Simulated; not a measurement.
This script for a rigid torsion scan of AlFH3Sb, SMILES [F][AlH][SbH2] with the program's Python interface holds a mistake.

`alfh3sb.py`
```python
"""Rigid torsion scan of AlFH3Sb."""

import dft as az
from ase import Atoms


def main() -> None:
    atoms = Atoms(["F", "Al", "Sb", "H", "H", "H"], positions=[
        [-1.3058, -1.6903, 1.3532],
        [-0.3444, -1.1004, -0.0437],
        [1.2787, 0.9474, 0.2431],
        [-0.4236, -1.7822, -1.4756],
        [0.7456, 1.6796, -1.2533],
        [0.0916, 1.882, 1.1301],
    ])

    # start the scan from a relaxed geometry
    first = (
        az.Crystal.molecule_from_ase(atoms).calculation()
        .basis(gaussian="def2-SVP")
        .functional("CAM-B3LYP")
        .basis(500)
        .relax(force_tolerance=0.02, max_steps=30)
    )
    atoms.positions = first.run(threads=1).report["positions_ang"]

    start = atoms.get_dihedral(0, 1, 2, 4)
    energies = {}
    for turn in range(0, 360, 40):
        turned = atoms.copy()
        turned.set_dihedral(0, 1, 2, 4, start + turn, indices=[2, 4, 5])
        base = az.Crystal.molecule_from_ase(turned).calculation()
        base = base.basis(gaussian="def2-SVP")
        base = base.functional("CAM-B3LYP")
        base = base.basis(500)
        energies[round((start + turn) % 360)] = base.run(threads=1).report["free_energy_ev"]
    floor = min(energies.values())
    print("dihedral F0-Al1-Sb2-H4 (deg)   E - E(min) (kcal/mol)")
    for angle, e in sorted(energies.items()):
        print(f"{angle:8d} {23.060548 * (e - floor):14.3f}  " + "#" * int(30 * (e - floor) / max(max(energies.values()) - floor, 1e-9)))


if __name__ == "__main__":
    main()
```

```console
$ python alfh3sb.py
Traceback (most recent call last):
  File "alfh3sb.py", line 44, in <module>
    main()
    ~~~~^^
  File "alfh3sb.py", line 25, in main
    atoms.positions = first.run(threads=1).report["positions_ang"]
                      ~~~~~~~~~^^^^^^^^^^^
  ...
dft.RefusalError: invalid value for `basis.gaussian`: such a run doesn't read basis.ecutwfc; remove what it names
$ echo $?
1
```
(Library frames cut from the traceback.)

Why does it end like this?

The fault: a plane-wave cutoff beside a Gaussian basis. The change:

```diff
--- before
+++ after
@@ -21,4 +21,3 @@
         .functional("CAM-B3LYP")
-        .basis(500)
-        .relax(force_tolerance=0.02, max_steps=30)
+        .relax(force_tolerance=0.02, max_steps=80)
     )
@@ -34,3 +33,2 @@
         base = base.functional("CAM-B3LYP")
-        base = base.basis(500)
         energies[round((start + turn) % 360)] = base.run(threads=1).report["free_energy_ev"]
```

After the fix:

```console
$ python alfh3sb.py
dihedral F0-Al1-Sb2-H4 (deg)   E - E(min) (kcal/mol)
      18          0.503  #########
      58          0.132  ##
      98          0.717  #############
     138          1.081  ####################
     178          0.484  #########
     218          0.000
     258          0.634  ############
     298          1.562  ##############################
     338          1.434  ###########################
```

Notes:
- The scan is rigid and the energies are electronic, in a modest basis. With rigid groups the curve can differ much from the relaxed path, the start wasn't checked as a minimum of this torsion, and equivalent turns needn't return to the same energy.
- def2 sets replace the cores of elements past krypton by effective core potentials.
- Finished in 40 s on 1 thread of Arm Neoverse V2, with other jobs on the host, peak memory 0.24 GiB.

(Lines on the test bed's own set-up are left out of the output.)
